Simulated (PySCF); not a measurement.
# C2H6BFN2: spin-spin couplings at several levels of theory

Aim: compute the spin-spin couplings of C2H6BFN2 (`C=C(F)B(N)N`) at several levels, and see how far they spread and what each costs.

Computed with PySCF 2.14.0, with density-fitted response routines of our own, on a single molecule in the gas phase. Atoms count from 0, in the outputs and in this text.

## Step 1: Starting geometry

12 atoms, charge 0, multiplicity 1; geometry from: GFN2-xTB. The atoms were then displaced at random by about 0.01 Å, so the start is not that level's minimum.

Bonds of the start (Å): C0–C1 1.34, C1–F2 1.38, C1–B3 1.54, B3–N4 1.40, B3–N5 1.42, C0–H6 1.08, C0–H7 1.08, N4–H8 1.02, N4–H9 1.01, N5–H10 1.01, N5–H11 1.00.

## Step 2: Relaxing the molecule at PBE0-D3(BJ)/def2-SVP

What the job is given:

```
{"job": {"xc": "PBE0", "basis": "def2-SVP", "d3": "d3bj", "grid": 1, "shake": 0.01, "kind": "geom"}, "charge": 0, "multiplicity": 1}
C      1.908220     0.656740    -0.385670
C      0.778370     0.018160    -0.713010
F      0.754870    -0.575080    -1.955440
B     -0.505550    -0.184870     0.120280
N     -0.671280     0.366840     1.391690
N     -1.570890    -0.939230    -0.450990
H      1.983670     1.175040     0.558970
H      2.745830     0.753150    -1.063430
H      0.043690     0.925630     1.863600
H     -1.493940     0.260060     1.976540
H     -2.455720    -1.136330     0.005220
H     -1.477590    -1.348370    -1.356780
```

Started as:

```
OMP_NUM_THREADS=1 python probes_run.py task.json out
```

The driver reads the jobs from task.json and runs them one after another.

What it wrote:

```text
step   0  E = -313.51137712  max force = 0.033149
step   1  E = -313.51430833  max force = 0.008595
step   2  E = -313.51445943  max force = 0.004300
step   3  E = -313.51458917  max force = 0.001858
step   4  E = -313.51462879  max force = 0.000739
step   5  E = -313.51464027  max force = 0.000331
optimisation converged
```

It took 29 s on 1 thread of Arm Neoverse V1, shared host; peak memory 0.47 GiB.

Relaxation path:

```csv
step,energy from step 0 (eV),largest force component (eV/Å)
0,0.0000,1.7046
1,-0.0798,0.4420
2,-0.0839,0.2211
3,-0.0874,0.0955
4,-0.0885,0.0380
5,-0.0888,0.0170
```

Close pairs (by a distance rule), those that changed most:

```csv
bond,before (Å),after (Å),change (Å)
C1–B3,1.544,1.586,+0.042
C1–F2,1.377,1.353,-0.024
B3–N4,1.396,1.413,+0.017
B3–N5,1.425,1.409,-0.016
N4–H8,1.023,1.008,-0.014
N5–H11,0.998,1.010,+0.012
C0–H7,1.082,1.093,+0.011
C0–H6,1.080,1.091,+0.011
```

The next job starts from the end point, and lists it.

```csv
at the end point,value
point group (found at 0.08 Å tolerance),C1
"rotational constants (GHz, main isotopes)","4.969, 3.082, 1.912"
dipole moment (D),2.47
```

## Step 3: J couplings: LDA/pcJ-1

What the job is given:

```
{"job": {"kind": "j", "xc": "LDA", "basis": "pcJ-1"}, "charge": 0, "multiplicity": 1}
C      1.843890     0.761256    -0.429857
C      0.731567     0.100809    -0.753685
F      0.637956    -0.402322    -2.006432
B     -0.532993    -0.213942     0.149867
N     -0.662784     0.388325     1.421527
N     -1.471683    -1.118249    -0.385384
H      1.969801     1.167480     0.574669
H      2.654157     0.900392    -1.150011
H     -0.037113     1.107099     1.751080
H     -1.449894     0.229329     2.033570
H     -2.318953    -1.413963     0.076374
H     -1.321187    -1.533149    -1.293968
```

Level: LDA/pcJ-1 indirect spin-spin coupling, non-relativistic, gas phase.

What it wrote:

```text
coarse grid: 10192 points
cycle   1  E = -311.4127835319  dE =  5.141e-01  |g| = 7.607e-01  |ddm| = 2.785e+00
cycle   2  E = -311.2401075172  dE =  1.727e-01  |g| = 1.198e+00  |ddm| = 1.276e+00
cycle   3  E = -311.5291724383  dE = -2.891e-01  |g| = 1.483e-01  |ddm| = 7.831e-01
cycle   4  E = -311.5328624449  dE = -3.690e-03  |g| = 8.272e-02  |ddm| = 1.743e-01
cycle   5  E = -311.5342856630  dE = -1.423e-03  |g| = 3.769e-02  |ddm| = 8.334e-02
cycle   6  E = -311.5346452410  dE = -3.596e-04  |g| = 5.780e-03  |ddm| = 2.998e-02
cycle   7  E = -311.5346513634  dE = -6.122e-06  |g| = 2.839e-03  |ddm| = 5.275e-03
final grid: 99448 points
cycle   8  E = -311.5815019547  dE = -1.324e-04  |g| = 1.080e-02  |ddm| = 2.369e-02
cycle   9  E = -311.5814481097  dE =  5.385e-05  |g| = 1.996e-02  |ddm| = 1.650e-02
cycle  10  E = -311.5815213674  dE = -7.326e-05  |g| = 2.411e-03  |ddm| = 1.186e-02
cycle  11  E = -311.5815215635  dE = -1.962e-07  |g| = 2.040e-03  |ddm| = 3.135e-03
cycle  12  E = -311.5815224369  dE = -8.733e-07  |g| = 5.897e-04  |ddm| = 1.740e-03
cycle  13  E = -311.5815225284  dE = -9.148e-08  |g| = 8.563e-05  |ddm| = 4.389e-04
cycle  14  E = -311.5815225299  dE = -1.593e-09  |g| = 2.439e-05  |ddm| = 7.279e-05
cycle  15  E = -311.5815225301  dE = -1.185e-10  |g| = 5.456e-06  |ddm| = 1.734e-05
converged SCF energy = -311.5815225301

Indirect spin-spin couplings (Hz)
  i      j    bonds     total        FC       PSO       DSO        SD
  0 C    1 C    1     58.563    67.731    -9.389     0.220         -
  0 C    2 F    2     -3.256    13.093   -25.206    -0.260     9.117
  0 C    3 B    2      8.726     8.330     0.323    -0.015     0.087
  0 C    4 N    3      0.297     0.505    -0.039    -0.000    -0.169
  0 C    5 N    3     -0.776    -0.351    -0.267     0.031    -0.190
  0 C    6 H    1    130.967   129.506     0.784     0.677         -
  0 C    7 H    1    129.391   128.090     0.631     0.670         -
  0 C    8 H    4     -0.181    -0.056    -0.346     0.221         -
  0 C    9 H    4     -0.448    -0.451     0.401    -0.398         -
  0 C   10 H    4      0.881     0.817     0.475    -0.412         -
  0 C   11 H    4      0.227     0.163     0.393    -0.329         -
  1 C    2 F    1   -347.417  -340.428   -12.886     0.796     5.101
  1 C    3 B    1     67.408    67.640    -1.163     0.398     0.533
  1 C    4 N    2     -5.230    -5.239    -0.031    -0.018     0.057
  1 C    5 N    2     -2.097    -2.036    -0.083    -0.016     0.038
  1 C    6 H    2     14.893    16.669    -1.502    -0.274         -
  1 C    7 H    2     -4.901    -3.147    -1.380    -0.373         -
  1 C    8 H    3      2.481     2.553    -0.228     0.156         -
  1 C    9 H    3      9.001     9.037     0.374    -0.410         -
  1 C   10 H    3      5.282     5.298     0.439    -0.455         -
  1 C   11 H    3      2.754     2.780    -0.133     0.107         -
  2 F    3 B    2     28.712    27.903     0.110     0.040     0.658
  2 F    4 N    3     -2.048    -1.561    -0.584     0.116    -0.019
  2 F    5 N    3      1.542     0.872     0.775    -0.028    -0.077
  2 F    6 H    3     51.374    56.092    -3.320    -2.265     0.867
  2 F    7 H    3     28.670    35.506    -5.629    -0.214    -0.993
  2 F    8 H    4     -0.356     0.083     0.681    -1.221     0.100
  2 F    9 H    4      4.113     4.309     1.253    -1.503     0.055
  2 F   10 H    4      1.302     0.944     1.985    -1.686     0.059
  2 F   11 H    4      0.695     0.604    -1.765     1.653     0.202
  3 B    4 N    1    -29.200   -31.255     2.348    -0.113    -0.179
  3 B    5 N    1    -28.715   -30.866     2.477    -0.116    -0.211
  3 B    6 H    3      1.720     1.766    -0.113     0.089    -0.022
  3 B    7 H    3      4.647     4.607     0.492    -0.486     0.034
  3 B    8 H    2      2.551     3.504    -0.159    -0.696    -0.098
  3 B    9 H    2      1.679     2.651    -0.107    -0.751    -0.113
  3 B   10 H    2      2.132     3.112    -0.080    -0.789    -0.111
  3 B   11 H    2      1.602     2.640    -0.312    -0.619    -0.108
  4 N    5 N    2      1.021     0.940    -0.163    -0.003     0.247
  4 N    6 H    4     -0.401    -0.415     0.062    -0.082     0.035
  4 N    8 H    1    -72.212   -68.507    -2.969    -0.271    -0.465
  4 N    9 H    1    -70.194   -66.423    -3.050    -0.262    -0.459
  4 N   10 H    3     -1.329    -1.574     0.137     0.040     0.067
  4 N   11 H    3     -4.021    -4.112    -0.141     0.231     0.001
  5 N    6 H    4     -0.229    -0.222    -0.110     0.104    -0.001
  5 N    7 H    4     -0.785    -0.762    -0.160     0.131     0.005
  5 N    8 H    3     -3.914    -4.020    -0.128     0.233    -0.000
  5 N    9 H    3     -1.463    -1.715     0.155     0.031     0.066
  5 N   10 H    1    -70.592   -66.826    -3.025    -0.269    -0.472
  5 N   11 H    1    -73.000   -69.611    -2.666    -0.294    -0.429
  6 H    7 H    2     -0.794    -1.116     3.629    -3.308         -
  6 H   10 H    5      0.266     0.370     1.143    -1.247         -
  7 H    9 H    5     -0.167    -0.074     1.538    -1.631         -
  7 H   10 H    5      0.905     1.005     1.404    -1.504         -
  8 H    9 H    2     -0.682    -1.581     6.201    -5.302         -
  8 H   10 H    4     -0.269    -0.044     1.981    -2.206         -
  8 H   11 H    4      2.188     2.376     2.122    -2.311         -
  9 H   11 H    4     -0.207     0.006     1.978    -2.192         -
 10 H   11 H    2      0.372    -0.462     6.141    -5.306         -
```

Run time: 21 s. Hardware: 1 thread of Arm Neoverse V1, shared host; peak memory 0.69 GiB.

A choice of the couplings up to four bonds, sorted by the number of bonds, with means over like pairs; isotopes 11B, 13C, 19F, 1H, 15N:

```csv
pair,bonds,J (Hz),Fermi contact (Hz),dihedral (°)
C1–F2,1,-347.4,-340.4,–
C0–H6,1,131.0,129.5,–
C0–H7,1,129.4,128.1,–
N4–H8,1,-71.5,-67.8,–
C1–B3,1,67.4,67.6,–
C0–C1,1,58.6,67.7,–
B3–N4,1,-29.0,-31.1,–
F2–B3,2,28.7,27.9,–
C1–H6,2,14.9,16.7,–
C0–B3,2,8.7,8.3,–
C1–H7,2,-4.9,-3.1,–
C1–N4,2,-3.7,-3.6,–
C0–F2,2,-3.3,13.1,–
B3–H8,2,2.0,3.0,–
N4–N5,2,1.0,0.9,–
F2–H6,3,51.4,56.1,-179
F2–H7,3,28.7,35.5,0
C1–H8,3,4.9,4.9,–
B3–H7,3,4.6,4.6,179
N4–H10,3,-2.7,-2.9,–
B3–H6,3,1.7,1.8,0
F2–H8,4,1.4,1.5,–
```

Means hide unlike values in this fixed geometry: C1–H8 from 2.5 to 9.0 Hz; F2–H8 from -0.4 to 4.1 Hz. They hold only if the pairs exchange fast.

The spin-dipole term was solved for some atoms only; pairs without it lack that part.

Quadrupole couplings from the field gradients of the same density:

```csv
atom,isotope,eQq/h (MHz),η
N4,14N,-3.883,0.44
N5,14N,-3.563,0.48
B3,11B,2.495,0.05
```

## Step 4: Indirect couplings: PBE/pcJ-1

Same as in step 3 but for these lines:

```diff
@@ -1,2 +1,2 @@
-{"job": {"kind": "j", "xc": "LDA", "basis": "pcJ-1"}, "charge": 0, "multiplicity": 1}
+{"job": {"kind": "j", "xc": "PBE", "basis": "pcJ-1"}, "charge": 0, "multiplicity": 1}
 C      1.843890     0.761256    -0.429857
```

Level: PBE/pcJ-1 indirect spin-spin coupling, non-relativistic, gas phase.

What it wrote:

```text
coarse grid: 10192 points
cycle   1  E = -313.5706176063  dE =  5.510e-01  |g| = 7.625e-01  |ddm| = 2.782e+00
cycle   2  E = -313.4047147292  dE =  1.659e-01  |g| = 1.191e+00  |ddm| = 1.286e+00
cycle   3  E = -313.6877931781  dE = -2.831e-01  |g| = 1.427e-01  |ddm| = 7.847e-01
cycle   4  E = -313.6919208730  dE = -4.128e-03  |g| = 6.172e-02  |ddm| = 1.544e-01
cycle   5  E = -313.6926415195  dE = -7.206e-04  |g| = 3.209e-02  |ddm| = 6.476e-02
cycle   6  E = -313.6929025648  dE = -2.610e-04  |g| = 5.858e-03  |ddm| = 2.604e-02
cycle   7  E = -313.6929088487  dE = -6.284e-06  |g| = 2.852e-03  |ddm| = 5.382e-03
final grid: 99448 points
cycle   8  E = -313.7383914566  dE = -1.365e-04  |g| = 1.934e-02  |ddm| = 3.312e-02
cycle   9  E = -313.7382184508  dE =  1.730e-04  |g| = 3.636e-02  |ddm| = 3.187e-02
cycle  10  E = -313.7384612979  dE = -2.428e-04  |g| = 4.538e-03  |ddm| = 2.189e-02
cycle  11  E = -313.7384651562  dE = -3.858e-06  |g| = 1.349e-03  |ddm| = 4.324e-03
cycle  12  E = -313.7384654951  dE = -3.388e-07  |g| = 7.569e-04  |ddm| = 1.481e-03
cycle  13  E = -313.7384656381  dE = -1.431e-07  |g| = 1.230e-04  |ddm| = 5.355e-04
cycle  14  E = -313.7384656413  dE = -3.177e-09  |g| = 4.327e-05  |ddm| = 1.070e-04
cycle  15  E = -313.7384656417  dE = -3.795e-10  |g| = 1.034e-05  |ddm| = 3.210e-05
converged SCF energy = -313.7384656417

Indirect spin-spin couplings (Hz)
  i      j    bonds     total        FC       PSO       DSO        SD
  0 C    1 C    1     70.077    78.918    -9.062     0.221         -
  0 C    2 F    2      6.766    19.435   -23.799    -0.259    11.389
  0 C    3 B    2      9.162     8.767     0.309    -0.015     0.101
  0 C    4 N    3      0.118     0.361    -0.040    -0.000    -0.203
  0 C    5 N    3     -0.961    -0.518    -0.252     0.031    -0.223
  0 C    6 H    1    154.289   152.865     0.751     0.672         -
  0 C    7 H    1    152.474   151.190     0.617     0.667         -
  0 C    8 H    4     -0.193    -0.073    -0.342     0.222         -
  0 C    9 H    4     -0.531    -0.531     0.397    -0.398         -
  0 C   10 H    4      0.995     0.930     0.476    -0.412         -
  0 C   11 H    4      0.178     0.115     0.391    -0.328         -
  1 C    2 F    1   -359.088  -349.289   -13.764     0.800     3.165
  1 C    3 B    1     80.791    80.967    -1.140     0.398     0.568
  1 C    4 N    2     -5.642    -5.678    -0.031    -0.018     0.084
  1 C    5 N    2     -2.261    -2.231    -0.076    -0.016     0.062
  1 C    6 H    2     14.801    16.540    -1.465    -0.274         -
  1 C    7 H    2     -7.014    -5.272    -1.369    -0.373         -
  1 C    8 H    3      2.657     2.724    -0.223     0.156         -
  1 C    9 H    3     10.563    10.600     0.374    -0.411         -
  1 C   10 H    3      6.420     6.439     0.437    -0.456         -
  1 C   11 H    3      3.015     3.044    -0.136     0.108         -
  2 F    3 B    2     33.261    32.416     0.148     0.040     0.657
  2 F    4 N    3     -2.607    -2.193    -0.564     0.115     0.035
  2 F    5 N    3      0.827     0.176     0.690    -0.028    -0.011
  2 F    6 H    3     51.976    56.747    -3.372    -2.266     0.867
  2 F    7 H    3     25.923    32.555    -5.475    -0.215    -0.942
  2 F    8 H    4     -0.244     0.153     0.685    -1.221     0.139
  2 F    9 H    4      5.038     5.262     1.250    -1.504     0.030
  2 F   10 H    4      1.371     1.042     1.942    -1.688     0.076
  2 F   11 H    4      0.375     0.328    -1.831     1.654     0.224
  3 B    4 N    1    -34.003   -35.961     2.265    -0.113    -0.194
  3 B    5 N    1    -33.583   -35.620     2.385    -0.116    -0.232
  3 B    6 H    3      1.973     2.017    -0.113     0.089    -0.020
  3 B    7 H    3      5.912     5.871     0.495    -0.486     0.032
  3 B    8 H    2      2.929     3.865    -0.136    -0.698    -0.101
  3 B    9 H    2      1.615     2.574    -0.087    -0.753    -0.119
  3 B   10 H    2      2.196     3.165    -0.061    -0.790    -0.118
  3 B   11 H    2      1.822     2.838    -0.284    -0.621    -0.111
  4 N    5 N    2      1.250     1.136    -0.141    -0.003     0.259
  4 N    6 H    4     -0.347    -0.363     0.062    -0.083     0.038
  4 N    8 H    1    -81.412   -77.816    -2.902    -0.270    -0.425
  4 N    9 H    1    -78.898   -75.205    -3.010    -0.262    -0.422
  4 N   10 H    3     -1.311    -1.547     0.127     0.040     0.070
  4 N   11 H    3     -4.480    -4.570    -0.142     0.231     0.001
  5 N    6 H    4     -0.193    -0.186    -0.109     0.104    -0.002
  5 N    7 H    4     -0.841    -0.817    -0.160     0.131     0.005
  5 N    8 H    3     -4.392    -4.497    -0.129     0.233     0.001
  5 N    9 H    3     -1.461    -1.705     0.144     0.031     0.069
  5 N   10 H    1    -79.418   -75.726    -2.986    -0.269    -0.436
  5 N   11 H    1    -82.434   -79.137    -2.616    -0.293    -0.389
  6 H    7 H    2     -1.555    -1.888     3.648    -3.316         -
  6 H   10 H    5      0.319     0.420     1.146    -1.247         -
  7 H    9 H    5     -0.172    -0.080     1.541    -1.633         -
  7 H   10 H    5      1.180     1.277     1.408    -1.505         -
  7 H   11 H    5      0.190     0.294     0.997    -1.101         -
  8 H    9 H    2     -1.297    -2.244     6.263    -5.315         -
  8 H   10 H    4     -0.263    -0.042     1.987    -2.208         -
  8 H   11 H    4      2.909     3.097     2.126    -2.313         -
  9 H   11 H    4     -0.189     0.021     1.984    -2.195         -
 10 H   11 H    2      0.019    -0.866     6.206    -5.321         -
```

Run time: 29 s. Hardware: 1 thread of Arm Neoverse V1, shared host; peak memory 0.67 GiB.

In short: J(C1,F2) -359.1 Hz, J(C0,H6) 154.3 Hz, J(C0,H7) 152.5 Hz (means over like pairs).

## Step 5: J couplings: KT2/pcJ-1

Same as in step 4 but for these lines:

```diff
@@ -1,2 +1,2 @@
-{"job": {"kind": "j", "xc": "PBE", "basis": "pcJ-1"}, "charge": 0, "multiplicity": 1}
+{"job": {"kind": "j", "xc": "KT2", "basis": "pcJ-1"}, "charge": 0, "multiplicity": 1}
 C      1.843890     0.761256    -0.429857
```

Method: KT2/pcJ-1 indirect spin-spin coupling, non-relativistic, gas phase.

What it wrote:

```text
coarse grid: 10192 points
cycle   1  E = -318.9208797529  dE =  5.780e-01  |g| = 8.309e-01  |ddm| = 2.767e+00
cycle   2  E = -318.7321093373  dE =  1.888e-01  |g| = 1.316e+00  |ddm| = 1.389e+00
cycle   3  E = -319.0463177157  dE = -3.142e-01  |g| = 1.807e-01  |ddm| = 9.083e-01
cycle   4  E = -319.0529467755  dE = -6.629e-03  |g| = 5.783e-02  |ddm| = 1.628e-01
cycle   5  E = -319.0533847477  dE = -4.380e-04  |g| = 3.400e-02  |ddm| = 6.117e-02
cycle   6  E = -319.0536882276  dE = -3.035e-04  |g| = 6.895e-03  |ddm| = 3.292e-02
cycle   7  E = -319.0536990919  dE = -1.086e-05  |g| = 2.895e-03  |ddm| = 6.468e-03
cycle   8  E = -319.0537006824  dE = -1.591e-06  |g| = 3.923e-04  |ddm| = 1.816e-03
final grid: 99448 points
cycle   9  E = -319.0726960607  dE = -5.397e-04  |g| = 3.431e-02  |ddm| = 4.281e-02
cycle  10  E = -319.0721977156  dE =  4.983e-04  |g| = 6.466e-02  |ddm| = 5.559e-02
cycle  11  E = -319.0728575390  dE = -6.598e-04  |g| = 5.985e-03  |ddm| = 4.163e-02
cycle  12  E = -319.0728611637  dE = -3.625e-06  |g| = 4.422e-03  |ddm| = 8.307e-03
cycle  13  E = -319.0728664186  dE = -5.255e-06  |g| = 7.155e-04  |ddm| = 3.560e-03
cycle  14  E = -319.0728665325  dE = -1.139e-07  |g| = 1.373e-04  |ddm| = 5.239e-04
cycle  15  E = -319.0728665356  dE = -3.125e-09  |g| = 6.733e-05  |ddm| = 1.298e-04
cycle  16  E = -319.0728665367  dE = -1.086e-09  |g| = 1.272e-05  |ddm| = 5.550e-05
cycle  17  E = -319.0728665367  dE = -3.593e-11  |g| = 5.666e-06  |ddm| = 1.372e-05
converged SCF energy = -319.0728665367

Indirect spin-spin couplings (Hz)
  i      j    bonds     total        FC       PSO       DSO        SD
  0 C    1 C    1     57.175    65.256    -8.301     0.220         -
  0 C    2 F    2     -0.264     9.670   -22.377    -0.259    12.702
  0 C    3 B    2      8.536     8.169     0.287    -0.015     0.095
  0 C    4 N    3      0.428     0.695    -0.040    -0.000    -0.227
  0 C    5 N    3     -0.882    -0.419    -0.247     0.031    -0.247
  0 C    6 H    1    165.364   163.972     0.739     0.653         -
  0 C    7 H    1    163.180   161.938     0.595     0.647         -
  0 C    8 H    4     -0.262    -0.148    -0.336     0.222         -
  0 C    9 H    4     -0.790    -0.787     0.397    -0.399         -
  0 C   10 H    4      1.116     1.050     0.477    -0.412         -
  1 C    2 F    1   -354.273  -346.852   -11.021     0.801     2.799
  1 C    3 B    1     69.855    69.987    -1.072     0.397     0.543
  1 C    4 N    2     -5.392    -5.448    -0.025    -0.018     0.099
  1 C    5 N    2     -2.178    -2.169    -0.067    -0.016     0.074
  1 C    6 H    2     17.611    19.253    -1.365    -0.277         -
  1 C    7 H    2     -7.954    -6.280    -1.298    -0.376         -
  1 C    8 H    3      2.275     2.331    -0.211     0.155         -
  1 C    9 H    3     11.959    11.996     0.375    -0.412         -
  1 C   10 H    3      7.313     7.335     0.435    -0.457         -
  1 C   11 H    3      2.844     2.873    -0.136     0.107         -
  2 F    3 B    2     27.030    26.327     0.061     0.040     0.602
  2 F    4 N    3     -1.756    -1.458    -0.496     0.115     0.083
  2 F    5 N    3      2.183     1.552     0.647    -0.028     0.012
  2 F    6 H    3     55.161    60.024    -3.139    -2.272     0.547
  2 F    7 H    3     26.094    32.833    -5.304    -0.222    -1.214
  2 F    8 H    4     -0.398    -0.093     0.741    -1.223     0.177
  2 F    9 H    4      5.272     5.478     1.254    -1.507     0.046
  2 F   10 H    4      0.778     0.497     1.942    -1.695     0.034
  2 F   11 H    4      0.234     0.089    -1.805     1.655     0.296
  3 B    4 N    1    -28.814   -30.587     2.084    -0.113    -0.198
  3 B    5 N    1    -28.481   -30.326     2.201    -0.116    -0.240
  3 B    6 H    3      1.907     1.953    -0.114     0.088    -0.020
  3 B    7 H    3      6.654     6.611     0.495    -0.487     0.035
  3 B    8 H    2      3.356     4.250    -0.080    -0.703    -0.111
  3 B    9 H    2      1.664     2.589    -0.037    -0.757    -0.131
  3 B   10 H    2      2.243     3.182    -0.012    -0.795    -0.132
  3 B   11 H    2      2.248     3.220    -0.224    -0.625    -0.123
  4 N    5 N    2      0.938     0.785    -0.145    -0.003     0.302
  4 N    6 H    4     -0.376    -0.396     0.060    -0.083     0.042
  4 N    7 H    4      0.157     0.174    -0.145     0.124     0.004
  4 N    8 H    1    -88.563   -84.956    -2.837    -0.264    -0.507
  4 N    9 H    1    -85.840   -82.176    -2.909    -0.255    -0.499
  4 N   10 H    3     -1.223    -1.470     0.123     0.040     0.084
  4 N   11 H    3     -5.147    -5.252    -0.141     0.231     0.014
  5 N    6 H    4     -0.175    -0.169    -0.109     0.104    -0.000
  5 N    7 H    4     -1.010    -0.986    -0.161     0.131     0.006
  5 N    8 H    3     -5.045    -5.165    -0.127     0.234     0.014
  5 N    9 H    3     -1.394    -1.648     0.140     0.031     0.083
  5 N   10 H    1    -86.394   -82.725    -2.889    -0.262    -0.518
  5 N   11 H    1    -89.738   -86.424    -2.556    -0.287    -0.472
  6 H    7 H    2     -3.907    -4.237     3.676    -3.345         -
  6 H    9 H    5      0.273     0.333     1.191    -1.251         -
  6 H   10 H    5      0.465     0.568     1.148    -1.250         -
  7 H    9 H    5     -0.174    -0.081     1.544    -1.637         -
  7 H   10 H    5      1.698     1.796     1.411    -1.509         -
  7 H   11 H    5      0.284     0.389     0.998    -1.104         -
  8 H    9 H    2     -3.932    -4.882     6.307    -5.357         -
  8 H   10 H    4     -0.393    -0.170     1.993    -2.216         -
  8 H   11 H    4      3.949     4.138     2.131    -2.320         -
  9 H   10 H    4      0.198     0.248    -0.938     0.888         -
  9 H   11 H    4     -0.298    -0.087     1.991    -2.202         -
 10 H   11 H    2     -2.342    -3.228     6.249    -5.363         -
```

It took 37 s on 1 thread of Arm Neoverse V1, shared host; peak memory 0.67 GiB.

This run: J(C1,F2) -354.3 Hz, J(C0,H6) 165.4 Hz, J(C0,H7) 163.2 Hz (means over like pairs).

(Part 1 of 4 ends here.)
